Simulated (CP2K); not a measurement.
**Si2NH6F (SMILES F[SiH2]N[SiH3]): PBE/DZVP-MOLOPT-SR-GTH (core potential)**

What is the vertical singlet–triplet gap of Si2NH6F at PBE/DZVP-MOLOPT-SR-GTH (core potential)? 

The results are computed with CP2K 2026.2.

1 further run of the same task is left out (set aside as unsound or not needed).

**1. The system as given**

Si2NH6F: 10 atoms, total charge 0, spin state singlet. As SMILES, `F[SiH2]N[SiH3]`. The coordinates come from a PBE0-D4/def2-TZVP relaxation. This is one conformer, not always the lowest.

Bond lengths: F1–Si2 1.602 Å, Si2–N3 1.706 Å, N3–Si4 1.733 Å, Si2–H5 1.480 Å, Si2–H6 1.478 Å, N3–H7 1.011 Å, Si4–H8 1.487 Å, Si4–H9 1.487 Å, Si4–H10 1.483 Å. Some angles: F1–Si2–N3 112.6°, Si2–N3–Si4 128.2°, F1–Si2–H5 106.0°, F1–Si2–H6 106.5°, N3–Si2–H5 109.3°, N3–Si2–H6 108.9°, Si2–N3–H7 115.6°, Si4–N3–H7 115.9°, N3–Si4–H8 110.9°, N3–Si4–H9 112.0°.

**2. A single-point energy at PBE/DZVP-MOLOPT-SR-GTH (core potential)**

Input file gas.inp:

```
&global
 project gas
 run_type ENERGY
 print_level MEDIUM
&end global

&force_eval
 method QS
 &dft
  basis_set_file_name BASIS_MOLOPT
  potential_file_name GTH_POTENTIALS
  charge 0
  multiplicity 1
  &qs
   method GPW
   eps_default 1.0E-10
  &end qs
  # real-space grids
  &mgrid
   cutoff 400
   rel_cutoff 50
   ngrids 4
  &end mgrid
  &poisson
   periodic NONE
   poisson_solver MULTIPOLE
  &end poisson
  &scf
   scf_guess ATOMIC
   eps_scf 1.0E-06
   max_scf 150
   added_mos 5
   &diagonalization
    algorithm STANDARD
   &end diagonalization
   &mixing
    method PULAY_MIXING
    alpha 0.4
    nbuffer 4
   &end mixing
  &end scf
  &xc
   &xc_functional PBE
   &end xc_functional
  &end xc
  &print
   &moments
    periodic F
    reference COM
    max_moment 1
   &end moments
   &mo ON
    energies T
    occupation_numbers T
    ndigits 6
    &each
     qs_scf 0
    &end each
    add_last NUMERIC
   &end mo
   &hirshfeld OFF
   &end hirshfeld
  &end print
 &end dft
 &subsys
  &cell
   abc [angstrom] 10 11.8 10.6
   periodic NONE
  &end cell
  &coord
   SCALED T
   F    0.35235000   0.59708475   0.33168396
   Si   0.47100000   0.62314407   0.42892925
   N    0.55998000   0.50478814   0.46760849
   Si   0.52798000   0.40806780   0.58691038
   H    0.56022000   0.70495763   0.36470283
   H    0.40749000   0.66870339   0.54419340
   H    0.63493000   0.48433051   0.40778774
   H    0.64765000   0.39230508   0.66831604
   H    0.48987000   0.29504237   0.53627830
   H    0.41606000   0.45491525   0.66253302
  &end coord
  &kind F
   basis_set DZVP-MOLOPT-SR-GTH-q7
   potential GTH-PBE-q7
  &end kind
  &kind Si
   basis_set DZVP-MOLOPT-SR-GTH-q4
   potential GTH-PBE-q4
  &end kind
  &kind N
   basis_set DZVP-MOLOPT-SR-GTH-q5
   potential GTH-PBE-q5
  &end kind
  &kind H
   basis_set DZVP-MOLOPT-SR-GTH-q1
   potential GTH-PBE-q1
  &end kind
 &end subsys
&end force_eval
```

Launch:

```
$ OMP_NUM_THREADS=1 cp2k.psmp -i gas.inp > gas.out 2>&1
```

Output:

```text
CP2K| version string:                                       CP2K version 2026.2
[...]
 GLOBAL| Method name                                                        CP2K
[...]
 GLOBAL| Run type                                                         ENERGY
[...]
 DFT| Spin restricted Kohn-Sham (RKS) calculation                            RKS
 DFT| Multiplicity                                                             1
[...]
 DFT| Charge                                                                   0
[...]
 FUNCTIONAL| PBE:
 QS| Method:                                                                 GPW
[...]
 QS| Density cutoff [a.u.]:                                                200.0
[...]
 QS| Relative density cutoff [a.u.]:                                        25.0
[...]
                             - Atoms:                                         10
[...]
                             - Spherical basis functions:                     82
[...]
 Number of electrons:                                                         26
[...]
     1 NoMix/Diag. 0.40E+00    1.3     1.18437315       -44.8157840540 -4.48E+01
[...]
    17 Pulay/Diag. 0.40E+00    1.4     0.00000087       -45.6681065057 -1.22E-05
  *** SCF run converged in    17 steps ***
[...]
  Overlap energy of the core charge distribution:               0.00000015837605
  Self energy of the core charge distribution:               -118.14188017160664
  Core Hamiltonian energy:                                     33.11002721246072
  Hartree energy:                                              51.19255087125037
  Exchange-correlation energy:                                -11.82880457622065
  Total energy:                                               -45.66810650574015
[...]
                     Mulliken Population Analysis
 #  Atom  Element  Kind  Atomic population                           Net charge
       1     F        1          7.333203                             -0.333203
       2     Si       2          3.710997                              0.289003
       3     N        3          5.315907                             -0.315907
       4     Si       2          4.039777                             -0.039777
       5     H        4          0.946409                              0.053591
       6     H        4          0.946248                              0.053752
       7     H        4          0.874035                              0.125965
       8     H        4          0.944534                              0.055466
       9     H        4          0.943462                              0.056538
      10     H        4          0.945428                              0.054572
 # Total charge                             26.000000                  0.000000
[...]
  Dipole moment [Debye]
    X=  0.1588061E+01 Y= -0.3424395E+00 Z=  0.4486428E+00  Total=      1.6853732
 ENERGY| Total FORCE_EVAL ( QS ) energy [hartree]            -45.668106505740148
[...]
```

It took 26 s on 1 thread of Arm Neoverse V2, shared host; peak memory 1.3 GiB.

**3. The triplet at the same level**

Input file molecule.xyz:

```xyz
10

F     -1.561500     0.994300    -1.776700
Si    -0.375000     1.301800    -0.745900
N      0.514800    -0.094800    -0.335900
Si     0.194800    -1.236100     0.928700
H      0.517200     2.267200    -1.426700
H     -1.010100     1.839400     0.475900
H      1.264300    -0.336200    -0.970000
H      1.391500    -1.422100     1.791600
H     -0.186300    -2.569800     0.392000
H     -0.924400    -0.683300     1.730300
```

Input file job.inp:

```
&GLOBAL
  PROJECT_NAME job
  RUN_TYPE ENERGY
  PRINT_LEVEL MEDIUM
&END GLOBAL

&FORCE_EVAL
  METHOD QS
  &DFT
    BASIS_SET_FILE_NAME BASIS_MOLOPT
    POTENTIAL_FILE_NAME GTH_POTENTIALS
    MULTIPLICITY 3
    UKS T
    &QS
      METHOD GPW
      EPS_DEFAULT 1.0E-10
    &END QS
    ! real-space grids
    &MGRID
      CUTOFF 400
      REL_CUTOFF 50
      NGRIDS 4
    &END MGRID
    ! cluster boundary conditions
    &POISSON
      PERIODIC NONE
      POISSON_SOLVER MULTIPOLE
    &END POISSON
    ! self-consistent field
    &SCF
      SCF_GUESS ATOMIC
      EPS_SCF 1.0E-06
      MAX_SCF 50
      &OT
        MINIMIZER DIIS
        PRECONDITIONER FULL_SINGLE_INVERSE
      &END OT
      &OUTER_SCF
        EPS_SCF 1.0E-06
        MAX_SCF 8
      &END OUTER_SCF
    &END SCF
    &XC
      &XC_FUNCTIONAL PBE
      &END XC_FUNCTIONAL
    &END XC
    ! extra output
    &PRINT
      &MOMENTS
        PERIODIC F
        REFERENCE COM
        MAX_MOMENT 1
      &END MOMENTS
      &MO_CUBES
        NLUMO 5
        NHOMO -1
        WRITE_CUBE F
      &END MO_CUBES
      &HIRSHFELD OFF
      &END HIRSHFELD
    &END PRINT
  &END DFT
  &SUBSYS
    &CELL
      ABC 10 11.8 10.6
      PERIODIC NONE
    &END CELL
    &TOPOLOGY
      COORD_FILE_NAME molecule.xyz
      COORD_FILE_FORMAT XYZ
      &CENTER_COORDINATES
      &END CENTER_COORDINATES
    &END TOPOLOGY
    &KIND F
      BASIS_SET DZVP-MOLOPT-SR-GTH-q7
      POTENTIAL GTH-PBE-q7
    &END KIND
    &KIND Si
      BASIS_SET DZVP-MOLOPT-SR-GTH-q4
      POTENTIAL GTH-PBE-q4
    &END KIND
    &KIND N
      BASIS_SET DZVP-MOLOPT-SR-GTH-q5
      POTENTIAL GTH-PBE-q5
    &END KIND
    &KIND H
      BASIS_SET DZVP-MOLOPT-SR-GTH-q1
      POTENTIAL GTH-PBE-q1
    &END KIND
  &END SUBSYS
&END FORCE_EVAL
```

Launch:

```
$ OMP_NUM_THREADS=1 cp2k.psmp -i job.inp -o job.out
```

Output (excerpt; [...] marks lines left out):

```text
CP2K| version string:                                       CP2K version 2026.2
[...]
 GLOBAL| Method name                                                        CP2K
[...]
 GLOBAL| Run type                                                         ENERGY
[...]
 DFT| Spin unrestricted (spin-polarized) Kohn-Sham calculation               UKS
 DFT| Multiplicity                                                             3
[...]
 DFT| Charge                                                                   0
[...]
 FUNCTIONAL| PBE:
 QS| Method:                                                                 GPW
[...]
 QS| Density cutoff [a.u.]:                                                200.0
[...]
 QS| Relative density cutoff [a.u.]:                                        25.0
[...]
                             - Atoms:                                         10
[...]
                             - Spherical basis functions:                     82
[...]
 Number of electrons:                                                         14
[...]
     1 OT DIIS     0.80E-01    2.1     0.08898977       -43.1222916054 -4.31E+01
[...]
    17 OT DIIS     0.80E-01    2.3     0.00000093       -45.4418793490 -5.49E-10
  *** SCF run converged in    17 steps ***
[...]
  Overlap energy of the core charge distribution:               0.00000015837599
  Self energy of the core charge distribution:               -118.14188017160664
  Core Hamiltonian energy:                                     33.16164752592702
  Hartree energy:                                              51.29107273452091
  Exchange-correlation energy:                                -11.75271959620320
  Total energy:                                               -45.44187934898591
[...]
                     Mulliken Population Analysis
 #  Atom  Element  Kind  Atomic population (alpha,beta) Net charge  Spin moment
       1     F        1         3.669512     3.644746    -0.314258     0.024766
       2     Si       2         2.071539     1.769505     0.158956     0.302034
       3     N        3         2.809322     2.196319    -0.005641     0.613003
       4     Si       2         2.522155     1.793422    -0.315578     0.728733
[...]
  Dipole moment [Debye]
    X=  0.2051092E+01 Y=  0.7124891E-01 Z= -0.6390010E+00  Total=      2.1495061
[...]
 HOMO - LUMO gap [eV] :    0.866075
 ENERGY| Total FORCE_EVAL ( QS ) energy [hartree]            -45.441879348985914
[...]
```

It took 2.6 min on 1 thread of Arm Neoverse V2, shared host; peak memory 1.2 GiB.

**4. Results**

At PBE/DZVP-MOLOPT-SR-GTH (core potential):

| quantity | value |
| --- | --- |
| singlet: total energy | -45.66811 Eh |
| singlet: dipole moment | 1.69 D |
| singlet: HOMO energy | -6.74 eV |
| singlet: LUMO energy | -0.47 eV |
| singlet: HOMO–LUMO gap | 6.27 eV |
| triplet: total energy | -45.44188 Eh |
| triplet: dipole moment | 2.15 D |
| triplet: HOMO energy (highest over α and β) | -1.26 eV |
| triplet: ⟨S²⟩ | 2.005 |
| vertical energy of the triplet above the singlet | 6.156 eV |

**Reading.** At this shape the triplet lies 6.16 eV (594 kJ/mol) above the singlet.
